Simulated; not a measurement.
# CH3Cl2Si (SMILES [CH2][SiH](Cl)Cl): UPBE0/6-31G(d) (spherical functions)

What is the electronic atomisation energy of CH3Cl2Si at UPBE0/6-31G* (spherical functions)? 

Program for the calculation: unnamed code.

58 further runs of the same task are left out: 2 that didn't finish, 56 set aside as unsound or not needed. Runs told in other sessions of the task aren't counted.

### 1 The system as given

CH3Cl2Si has 7 atoms, charge 0, and is taken as a doublet. As SMILES, `[CH2][SiH](Cl)Cl`. The shape is that of a PBE0-D4/def2-TZVP optimisation. This is one conformer, not always the lowest.

Bond lengths: C1–Si2 1.823 Å, Si2–Cl3 2.049 Å, Si2–Cl4 2.049 Å, C1–H5 1.085 Å, C1–H6 1.085 Å, Si2–H7 1.475 Å. Angles: C1–Si2–Cl3 110.0°, C1–Si2–Cl4 110.0°, Cl3–Si2–Cl4 107.9°, C1–Si2–H7 112.5°, Cl3–Si2–H7 108.1°, Cl4–Si2–H7 108.2°, Si2–C1–H5 122.1°, Si2–C1–H6 122.1°, H5–C1–H6 115.8°.

### 2 A single-point energy at UPBE0/6-31G(d) (spherical functions)

File molecule.yaml:

```yaml
basis:
  gaussian: {orbitals: 6-31G_st_-spherical.json}
crystal:
  periodic: [false, false, false]
  atoms:
    - {symbol: C, position_ang: [-0.692700, 0.892600, 0.197500]}
    - {symbol: Si, position_ang: [0.466300, -0.499500, -0.003900]}
    - {symbol: Cl, position_ang: [1.593800, -0.235400, -1.694300]}
    - {symbol: Cl, position_ang: [-0.574000, -2.252500, -0.209200]}
    - {symbol: H, position_ang: [-1.447700, 1.127200, -0.545500]}
    - {symbol: H, position_ang: [-0.668800, 1.540600, 1.067500]}
    - {symbol: H, position_ang: [1.384500, -0.641000, 1.142000]}
magnetization: {spin_polarized: true, initial_magnetization: 1}
hamiltonian: {xc: {name: PBE0}}
accuracy: high
output: {orbitals: {seedname: orbitals}}
```

The basis set 6-31G* is read from a file made from the Basis Set Exchange's data (not shown).

On the command line:

```bash
$ dft run molecule.yaml --threads 1 --pin off --max-ram 3480MiB --events-out events.jsonl --progress --plain --runs-dir runs
```

What it wrote:

```text
Warning: RAYON_NUM_THREADS=1 ignored (pool sized by the plan → 1); use --threads N
Functional definition: PBE0
  name "PBE0"
  parameter a = 0.25
  parameter kappa = 0.804
  parameter beta = 0.06672455060314922
  exchange = (1 - a)*pbe_x(kappa = kappa, mu = beta*pi^2/3) + a*exact_x
  correlation = pbe_c(beta = beta)
1599 factors; integrals over basis functions are off by at most 3.7e-9 eV
mean field evaluation 1: about -33993.3706 eV, gradient 2.0e1 eV
mean field evaluation 2: about -33993.4222 eV, gradient 1.9e1 eV
mean field evaluation 4: about -33995.4215 eV, gradient 6.7e-1 eV
mean field evaluation 8: about -33995.6032 eV, gradient 1.4e-1 eV
mean field evaluation 16: about -33995.6034 eV, gradient 1.3e-4 eV
mean field -33995.60335002 eV, -1249.3153800655 hartree, gradient 2.3e-8 eV, S^2 0.753967; 0 other end points of the search recorded, 0 dependent functions left out
reference -33995.60335223 eV, -1249.3153801470 hartree; 29, 28 occupied and 45, 46 virtual orbitals, 1599 factors
Total energy: -33995.60335223 eV, -1249.3153801470 hartree
```

Run time: 13 s. Hardware: 1 thread of Arm Neoverse V2, shared host; peak memory 0.36 GiB.

### 3 The C atom, same level

File input.yaml:

```yaml
basis:
  gaussian:
    orbitals: 6-31G_st_-spherical.json
crystal:
  periodic: [false, false, false]
  atoms:
    - {symbol: C, position_ang: [0.000000, 0.000000, 0.000000]}
accuracy: high
magnetization:
  spin_polarized: true
  initial_magnetization: 2
hamiltonian:
  xc: {name: PBE0}
```

The basis set 6-31G* is read from a file made from the Basis Set Exchange's data (not shown).

Run the same way, it converges to -37.79246 Eh (log not shown).

### 4 The Cl atom at the same level

File job.yaml:

```yaml
crystal:
  periodic: [false, false, false]
  atoms:
    - {symbol: Cl, position_ang: [0.000000, 0.000000, 0.000000]}
basis:
  gaussian: {orbitals: 6-31G_st_-spherical.json}
magnetization: {spin_polarized: true, initial_magnetization: 1}
hamiltonian: {xc: {name: PBE0}}
accuracy: high
```

The basis set 6-31G* is read from a file made from the Basis Set Exchange's data (not shown).

Run the same way, it converges to -459.96500 Eh (log not shown).

### 5 The H atom, same level

File molecule.yaml:

```yaml
crystal:
  periodic: [false, false, false]
  atoms:
    - {symbol: H, position_ang: [0.000000, 0.000000, 0.000000]}
basis:
  gaussian:
    orbitals: "6-31G*"
magnetization:
  spin_polarized: true
  initial_magnetization: 1
accuracy: high
hamiltonian:
  xc: {name: PBE0}
```

Run the same way, it converges to -0.49911 Eh (log not shown).

### 6 The Si atom, same level

File run.yaml:

```yaml
crystal:
  periodic: [false, false, false]
  atoms:
    - {symbol: Si, position_ang: [0.000000, 0.000000, 0.000000]}
basis:
  gaussian: {orbitals: 6-31G_st_-spherical.json}
hamiltonian: {xc: pbe0}
magnetization: {spin_polarized: true, initial_magnetization: 2}
accuracy: high
```

The basis set 6-31G* is read from a file made from the Basis Set Exchange's data (not shown).

Run the same way, it converges to -289.22845 Eh (log not shown).

### 7 What came out

Level: UPBE0/6-31G* (spherical functions).

| quantity | value |
| --- | --- |
| molecule: total energy | -1249.31538 Eh |
| molecule: HOMO energy (highest over α and β) | -7.67 eV |
| molecule: LUMO energy (lowest over α and β) | -2.90 eV |
| molecule: ⟨S²⟩ | 0.754 |
| C atom: total energy | -37.79246 Eh |
| C atom: ⟨S²⟩ | 2.002 |
| Cl atom: total energy | -459.96500 Eh |
| Cl atom: ⟨S²⟩ | 0.752 |
| H atom: total energy | -0.49911 Eh |
| H atom: ⟨S²⟩ | 0.750 |
| Si atom: total energy | -289.22845 Eh |
| Si atom: ⟨S²⟩ | 2.002 |
| electronic atomisation energy | 23.596 eV |

**Reading.** Taking the molecule apart into free atoms costs 23.60 eV (544 kcal/mol), before zero-point energy and without spin-orbit coupling.
